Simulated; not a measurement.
# GaNi3: properties at the relaxed cell

An exercise on one series of results from a longer session: the logs are not shown, and one member is left open.

Program: an electronic-structure code. Level of theory: DFT PBE, scalar-relativistic, plane waves, PAW. These are calculated values, not measurements.

2 further runs of the same task are left out: 2 set aside as unsound or not needed.

**Starting point**

The structure is cubic, space group Pm-3m (No. 221). Conventional cell: a = 3.585 Å, b = 3.585 Å, c = 3.585 Å, α = 90.00°, β = 90.00°, γ = 90.00°. Ga (site symmetry m-3m) has 12 Ni at 2.53 Å as nearest neighbours. Around Ni (site symmetry 4/mmm) lie 4 Ga at 2.53 Å and 8 Ni at 2.53 Å.

Structure file:

```
CELL_PARAMETERS angstrom
3.58481 0.00000 0.00000
0.00000 3.58481 0.00000
0.00000 0.00000 3.58481
ATOMIC_POSITIONS crystal
Ga 0.00000 0.00000 0.00000
Ni 0.50000 0.00000 0.50000
Ni 0.00000 0.50000 0.50000
Ni 0.50000 0.50000 0.00000
```

It goes back to an entry of the Materials Project, which need not be the stable form.

This cell was relaxed beforehand with the same method: volume 11.52 Å³/atom, gap on the mesh none (metal), site moments up to 0.3 μB.

The first run:

File input.yaml:

```yaml
crystal:
  lattice:
    - [3.5848059634, 0.0, 0.0]
    - [0.0, 3.5848059634, 0.0]
    - [0.0, 0.0, 3.5848059634]
  atoms:
    - { symbol: Ga, position: [0.0, 0.0, 0.0] }
    - { symbol: Ni, position: [0.5, 0.0, 0.5], spin: 0.33 }
    - { symbol: Ni, position: [0.0, 0.5, 0.5], spin: 0.33 }
    - { symbol: Ni, position: [0.5, 0.5, 0.0], spin: 0.33 }
basis:
  ecutwfc: 420
kpoints:
  mp_grid: { grid: [12, 12, 12] }
  band_path:
    path:
      - [[0.0, 0.0, 0.0], [0.0, 0.5, 0.0], [0.5, 0.5, 0.0], [0.0, 0.0, 0.0], [0.5, 0.5, 0.5], [0.0, 0.5, 0.0]]
      - [[0.5, 0.5, 0.5], [0.5, 0.5, 0.0]]
    npoints: 14
hamiltonian:
  xc: pbe
scf:
  occupations: { method: gaussian, width: 0.1 }
  n_extra_bands: 10
output:
  forces: true
  stress: true
  eigenvalues: true
  populations: true
  dos: { projected: true, de: 0.02, nscf_kmesh: { grid: [18, 18, 18] } }
  bader: true
magnetization:
  spin_polarized: true
checkpoint:
  read: start.run
  write: ck
  compress: false
  write_wavefunctions: false
  write_every: 100000
```

Command:

```console
$ dft run input.yaml --threads 1 --pin off --max-ram 2560MiB --backend cpu --events-out ev --progress --plain --runs-dir out
```

Among the steps run: Static run: bands, density of states and charges; Back to the database's cell; Volume × 0.97; Point at V/V0 = 1.03; Point at V/V0 = 0.94; Point at V/V0 = 1.06; Volume × 0.91; The cell scaled to 1.10 of its volume; Volume × 0.88.

One of the session's tables, all rows but one given; the rest of the session is left out.

```
volume (Å³/atom)  energy above the lowest point (meV/atom)  pressure (GPa)  largest moment (μB)
          10.135                                     119.2           31.28                 0.26
          10.480                                         ?               ?                    ?
          10.826                                      26.2           12.93                 0.28
          11.171                                       6.1            5.90                 0.29
          11.517                                       0.0            0.00                 0.30
          11.862                                       5.6           -4.96                 0.30
          12.208                                      20.9           -9.11                 0.31
          12.669                                      53.9          -13.61                 0.32
```

**Question.** Estimate the row for volume (Å³/atom) = 10.480.

Worked estimate for «energy above the lowest point (meV/atom)». A straight line through the neighbours (10.135, 119.2) and (10.826, 26.2) gives 119.2 + (26.2 − 119.2) × (10.480 − 10.135) / (10.826 − 10.135) = 72.8; a parabola fitted to 3 rows on both sides gives 64.0.

As computed: energy above the lowest point (meV/atom): 62.8; pressure (GPa): 21.30; largest moment (μB): 0.28. In «energy above the lowest point (meV/atom)» the line misses by +10.0 and the parabola by +1.2.

To keep in mind: Warnings in the runs' records: stability check not made.

Cost: 10 of the runs behind this (inputs of 4 atoms) needed 49 s to 2.6 min of wall time each (median 58 s), on one thread of Arm Neoverse N1. Of these: PBE single point (8 runs), 49 to 64 s each; PBE cell relaxation, 2.6 min. This isn't a like-for-like benchmark. The hosts were shared with other jobs. The program was a development build.
